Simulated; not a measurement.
# Li: further runs on a relaxed guess

This session takes a relaxed cell of Li and sets out to see whether it has a gap, which orbitals make up the states near it and how charge is shared, tighten the relaxation and test it by its phonons.

Program: an electronic-structure code. Level of theory: DFT PBE, scalar-relativistic, plane waves, PAW. These are calculated values, not measurements.

2 further runs of the same task are left out: 2 set aside as unsound or not needed.

**1. Starting point**

It takes space group Cmmm (No. 65, orthorhombic). The conventional cell has a = 2.941 Å, b = 5.080 Å, c = 2.713 Å, α = 90.00°, β = 90.00°, γ = 90.00°. Li (site symmetry mmm) has 8 Li at 2.71 to 2.94 Å as nearest neighbours.

Structure file:

```
CELL_PARAMETERS angstrom
5.88199 0.00000 0.00000
0.00000 2.71254 0.00000
0.00000 0.00000 5.08035
ATOMIC_POSITIONS crystal
Li 0.50000 0.00000 0.00000
Li 0.00000 0.00000 0.00000
Li 0.75000 0.00000 0.49999
Li 0.25000 0.00000 0.50001
```

The cell was relaxed beforehand at this level, from a generated guess; it is a trial structure. At a tolerance of 0.05 Å it has space group P6/mmm (No. 191); it has 20.26 Å³/atom, an uncorrected energy of +0.06 eV/atom over the standard state.

**2. Electronic structure at the relaxed geometry**

File input.yaml:

```yaml
crystal:
  lattice:
    - [5.8819918039, 0.0, 0.0]
    - [0.0, 2.7125390969, 0.0]
    - [0.0, 0.0, 5.0803528592]
  atoms:
    - { symbol: Li, position: [0.5, 0.0, 0.0] }
    - { symbol: Li, position: [0.0, 0.0, 0.0] }
    - { symbol: Li, position: [0.75, 0.0, 0.4999922363] }
    - { symbol: Li, position: [0.25, 0.0, 0.5000077637] }
basis:
  ecutwfc: 420
kpoints:
  mp_grid: { grid: [8, 16, 10] }
  band_path:
    path:
      - [[0.0, 0.0, 0.0], [0.0, 0.0, 1.0], [-0.66487943, 0.0, 1.0]]
      - [[-1.33512057, 0.0, 0.0], [0.0, 0.0, 0.0], [0.0, 0.5, 0.0], [-1.33512057, 0.5, 0.0]]
      - [[-0.66487943, 0.5, 1.0], [0.0, 0.5, 1.0], [0.0, 0.0, 1.0]]
      - [[0.0, 0.0, 0.0], [-1.0, 0.0, 0.5], [-1.0, 0.5, 0.5], [0.0, 0.5, 0.0], [0.0, 0.5, 1.0]]
    npoints: 14
hamiltonian:
  xc: pbe
scf:
  occupations: { method: gaussian, width: 0.1 }
  n_extra_bands: 10
output:
  forces: true
  stress: true
  eigenvalues: true
  populations: true
  dos: { projected: true, de: 0.02, nscf_kmesh: { grid: [10, 20, 12] } }
  bader: true
  write_density: true
  write_potential: true
  elf: true
  volumetric_format: npy
```

Command:

```
$ dft run input.yaml --threads 1 --pin off --max-ram 2560MiB --backend cpu --events-out ev --progress --plain --runs-dir out
```

Log:

```text
Warning: the atoms were moved onto the symmetric positions of the space group found under crystal.symmetry.tolerance 1.0e-5 (fractional; no operation is sought that the atoms, as they stand in a round, miss by more than twice it, and no atom is moved by as much as it), and the run uses the moved positions. Before a round's move an operation carried an atom to 7.89e-5 Å from where it should land, the largest such distance. Atom 2 (counting from 0) moved farthest, by 3.94e-5 Å; the longest move in fractions of the cell, of whichever atom, is 0.77 of the tolerance, in 1 round. To run the atoms as typed, lower crystal.symmetry.tolerance until the operations that they miss are no longer found, or set crystal.symmetry.detect: false (a key that needs symmetry detection or time reversal refuses this as the deck is read). The positions used, in the order of the run's atom list: position: [0.5, 0.0, 0.0]; position: [0.0, 0.0, 0.0]; position: [0.75, 0.0, 0.5]; position: [0.25, 0.0, 0.5];
Warning: RAYON_NUM_THREADS=1 ignored (pool sized by the plan → 1); use --threads N
scf.n_extra_bands = 10 over 6 filled bands (N_el = 12.0): the run solves 16 bands
Engine: dft, aarch64-unknown-linux-gnu
Pseudopotentials: kind: paw
Pseudopotential: Li, paw, valence charge 3, recommended cutoff 420 eV (normal), Li.paw
Functional definition: PBE
  parameter kappa = 0.804
  parameter beta = 0.06672455060314922
  exchange = pbe_x(kappa = kappa, mu = beta*pi^2/3)
  correlation = pbe_c(beta = beta)
Crystal: 4 atoms, lattice volume = 81.058 Å³
Basis set: ecut = 420 eV, 1595 PW (Γ), exchange–correlation on 80×40×72 points (8 copies of the dense FFT grid, shifted against one another)
Bands: 16, of which v1, the nominal top of the filled ones, is band 6 counted from 1 (5 counted from 0)
Symmetry: 32 space group operations
Space group: Cmmm (ITA 65), of the structure as read, at distance tolerance 4.3e-5 Å
k-points: 270 of 1280
Non-local potential: Li, projectors of the file, l = 0: 3, l = 1: 2, l = 2: 1
PAW form: soft (Blöchl's): semilocal exchange-correlation on the pseudo side does not see the compensation charge
PAW one-centre angular grid: Li, 110 points (default); XC on 64 Gauss nodes
Initial density: superposition of atomic densities (neutral atoms: chi_scale 0, normalization atom), corrected by the library's trained network
Initial wavefunctions: pseudopotential atomic-orbital guess
Functional: x = pbe(κ = 0.804, μ = 0.2195149727645171), c = pbe(β = 0.06672455060314922)
SCF iter   1: F=—  HF=-818.490810 eV  |F-HF|=—  |Δ(HF+E_count)|=         —  Δρ=6.08e-4  dr2=3.86e-4  ethr=1.77e-3  ⟨swp⟩=4.1  Hψ=19575  notcnv=0  defer=4
preconditioner: auto → none  [metal: Δε(μ)=0.013 eV  Ē_g=7.070 eV  σ=0.100 eV  W_gap=0.07  n_scr=8 (ndim 8)  ℏωp=8.2 eV  f_vac=0.000  D(μ)=2.04/eV (n_scr^D=10)  sad-step TF]
SCF iter   2: F=—  HF=-818.490662 eV  |F-HF|=—  |Δ(HF+E_count)|=   1.48e-4  Δρ=4.10e-4  dr2=1.92e-4  ethr=3.22e-6  ⟨swp⟩=1.2  Hψ=6600  notcnv=0  defer=20
SCF iter   3: F=—  HF=-818.490709 eV  |F-HF|=—  |Δ(HF+E_count)|=   4.67e-5  Δρ=5.47e-5  dr2=3.59e-6  ethr=1.60e-6  ⟨swp⟩=1.0  Hψ=3492  notcnv=0  defer=20
SCF iter   4: F=—  HF=-818.490679 eV  |F-HF|=—  |Δ(HF+E_count)|=   2.99e-5  Δρ=6.25e-6  dr2=7.36e-9  ethr=2.99e-8  ⟨swp⟩=2.2  Hψ=4832  notcnv=0  defer=20
iter 5 did not close the SCF: its close was put off for the readings that it lacked (scf_convergence_deferred on its scf_iter line)
SCF iter   5: F=-818.490679 eV  HF=-818.490679 eV  |F-HF|=6.98e-10  |Δ(HF+E_count)|=   3.08e-8  Δρ=1.25e-6  dr2=4.83e-10  ethr=6.13e-11  ⟨swp⟩=2.0  Hψ=5125  notcnv=0  defer=20
SCF iter   6: F=-818.490679 eV  HF=-818.490679 eV  |F-HF|=1.02e-12  |Δ(HF+E_count)|=  7.97e-10  Δρ=3.97e-8  dr2=8.40e-13  ethr=4.03e-12  ⟨swp⟩=5.7  Hψ=18923  notcnv=0
SCF 1 converged in 6 iterations: F = -818.490679 eV  dr2 = 8.40e-13
NSCF: frozen V_eff on 158 k-points
NSCF: frozen V_eff on 462 k-points
SCF converged after 6 iterations
Free energy (F): -818.490679 eV
Harris-Foulkes:  -818.490679 eV  (|F-HF|=1.02e-12)
Internal energy: -818.480453 eV  (E = F + TS)
E sigma→0 (E₀):  -818.485566 eV
Entropy (-TS):   -0.010226 eV (-2.557 meV/atom)
Fermi energy:    0.965418 eV
--- Per-component energies (eV) ---
  E_band       = -366.465347
  E_kinetic    = 84.833318
  E_local      = -532.178701  (includes V_loc(G=0)·N_el)
  E_nonlocal   = -132.977256
  E_hartree    = 158.151047
  E_xc         = -40.287569
  E_vxc        = -51.861316  (∫ρ·V_xc dr)
  E_paw        = -84.054611  (= ΣΔE_a)
  E_vpaw       = -50.583566  (= ΣTr[D̂ρ^β])
  E_aug_tail   = 0.000086  (compensation charges beyond the density's cutoff)
  E_ewald      = -271.966768
  E_smearing   = -0.010226  (= −TS)
  E_closure    = 0.000000  (closes the sum)
  Σ components = -818.490679   (vs F -818.490679, Δ=0.00e0)
--- Forces (eV/Å), atoms counted from 1 ---
  atom   1  Li     0.00000000     0.00000000     0.00000000
  atom   2  Li     0.00000000     0.00000000    -0.00000000
  atom   3  Li    -0.00000000     0.00000000     0.00000000
  atom   4  Li    -0.00000000     0.00000000    -0.00000000
  max |Σ_I F_I| component: 2.10e-31 eV/Å
--- Stress (GPa, compression-positive) ---
       -0.020939       0.000000      -0.000000
       -0.000000      -0.001405       0.000000
       -0.000000       0.000000       0.022939
  P = ⅓ Tr σ = 0.0002 GPa (0.002 kbar)
--- Band table (eV; the first three rows and the last of 270) ---
  k-point 0: bands = ["-45.6473", "-45.6280", "-45.6280", "-45.6277", "-2.5313", "0.6231", "0.6231", "0.8308", "3.7792", "5.0976", "5.0976", "7.4235", "7.4235", "10.5535", "13.2629", "14.3476"]
  k-point 1: bands = ["-45.6468", "-45.6282", "-45.6280", "-45.6280", "-2.4883", "0.5973", "0.6391", "0.6391", "4.1142", "4.8959", "4.8959", "7.7342", "7.7342", "10.6075", "13.3144", "13.9668"]
  k-point 2: bands = ["-45.6455", "-45.6296", "-45.6280", "-45.6280", "-2.3591", "0.0890", "0.6832", "0.6832", "4.4925", "4.4925", "4.9262", "8.4594", "8.4594", "10.7692", "12.8094", "13.4684"]
  k-point 269: bands = ["-45.6113", "-45.6113", "-45.6113", "-45.6113", "2.7847", "2.7847", "2.7847", "2.7847", "4.1246", "4.1246", "4.1246", "4.1246", "11.2282", "11.2282", "11.2282", "11.2282"]
--- Löwdin populations: 4 sites ---
  site symbol       q [e]
     0     Li      2.8675
     1     Li      2.8675
     2     Li      2.8675
     3     Li      2.8675
  spilling = 0.044154 (of n_electrons = 12.000000)
--- Bader charges: 4 sites ---
  site symbol  charge [e]  shift [e] shared [e]
     0     Li      0.7823     0.0007     0.0000
     1     Li      0.7823     0.0007     0.0000
     2     Li      0.7823     0.0007     0.0000
     3     Li      0.7823     0.0007     0.0000
  maxima off the nuclei: 8, with 3.1292 electrons
  on the straight line to a nucleus their density falls by 3.8e-2 of itself; PAW files or a low cutoff
  can make one that falls by little (a run on other files and one at a higher cutoff tell): if they did, read the shared
  charge, to which what the maxima have on the atom's side is counted
  estimated error of the sums over rays = 6.3e-4 e
```

It took 3.2 min on 1 thread of Arm Neoverse V2, shared host; peak memory 0.61 GiB.

Per atom:

| atom | Löwdin electrons |
| --- | --- |
| Li1 | 2.87 |
| Li2 | 2.87 |
| Li3 | 2.87 |
| Li4 | 2.87 |

The Löwdin counts miss 0.53 of the 12 electrons, which the atomic orbitals do not span, so they are no charges.

From bands.tsv, the levels nearest the Fermi level at the path's corners, in eV from the Fermi level:

```tsv
point	band 5	band 6	band 7	band 8	band 9
Γ	-3.50	-0.34	-0.34	-0.14	2.81
Y	-3.50	-0.34	-0.34	-0.14	2.81
C0	-3.14	-2.08	0.35	1.76	1.77
Σ0	-3.14	-2.08	0.35	1.76	1.77
Γ	-3.50	-0.34	-0.34	-0.14	2.81
Z	-0.61	2.07	3.45	3.45	3.78
A0	-0.14	1.23	2.28	2.90	4.25
E0	-0.14	1.23	2.28	2.90	4.25
T	-0.61	2.07	3.45	3.45	3.78
Y	-3.50	-0.34	-0.34	-0.14	2.81
Γ	-3.50	-0.34	-0.34	-0.14	2.81
S	-2.43	-2.43	-0.15	-0.15	2.79
R	0.79	0.79	2.69	2.69	3.76
Z	-0.61	2.07	3.45	3.45	3.78
T	-0.61	2.07	3.45	3.45	3.78
```

States per cell in windows of 1 eV, from dos.tsv and pdos.tsv (zero at the Fermi level):

| from | to | total | Li 2s |
| --- | --- | --- | --- |
| -3 | -2 | 0.85 | 0.80 |
| -2 | -1 | 1.24 | 1.15 |
| -1 | 0 | 1.71 | 1.25 |
| 0 | 1 | 1.65 | 0.82 |
| 1 | 2 | 1.11 | 0.41 |
| 2 | 3 | 1.32 | 0.53 |
| 3 | 4 | 2.41 | 0.85 |
| 4 | 5 | 2.50 | 0.31 |
| 5 | 6 | 1.65 | 0.25 |

A further 8 or so states lie below the table's range.

Density in a lattice plane of the grid's cell (edges 5.88 and 5.08 Å, at 0.000 of the third edge), which holds Li.

Ten even steps from '0' (0.05 e/Å³) to '9' (9.47 e/Å³):
```
530000000003530000000003
000000000000000000000000
000000000000000000000000
000000000000000000000000
000000000000000000000000
000000000000000000000000
000000000000000000000000
000003430000000003430000
000016961000000016961000
000003430000000003430000
000000000000000000000000
000000000000000000000000
000000000000000000000000
000000000000000000000000
000000000000000000000000
000000000000000000000000
530000000003530000000003
961000000016961000000016
```
Columns run along the first of these edges and rows up along the second, over one cell in 24 and 18 even steps from the bottom left corner. Atoms in the plane (fractional): Li at (0.50, 0.00), Li at (0.00, 0.00), Li at (0.75, 0.50), Li at (0.25, 0.50).

ELF in the same plane.

Ten even steps from '0' (0.02) to '9' (1.00):
```
983003430038983003430038
310024542001310024542001
000145554100000145554100
223455555432223455555432
554432223445554432223445
554100000145554100000145
542001210024542001210024
531038983013531038983013
430069996003430069996003
531038983013531038983013
542001210024542001210024
554100000145554100000145
554432223445554432223445
223455555432223455555432
000145554100000145554100
310024542001310024542001
983003430038983003430038
995003430059995003430059
```
Columns run along the first of these edges and rows up along the second, over one cell in 24 and 18 even steps from the bottom left corner. Atoms in the plane (fractional): Li at (0.50, 0.00), Li at (0.00, 0.00), Li at (0.75, 0.50), Li at (0.25, 0.50).

Both are smooth fields of the valence electrons: close to the nuclei they are not physical.

Outside the cores ELF peaks at 0.70 between the atoms, 2.1 Å from Li.

(Continued in part 2 of 2.)
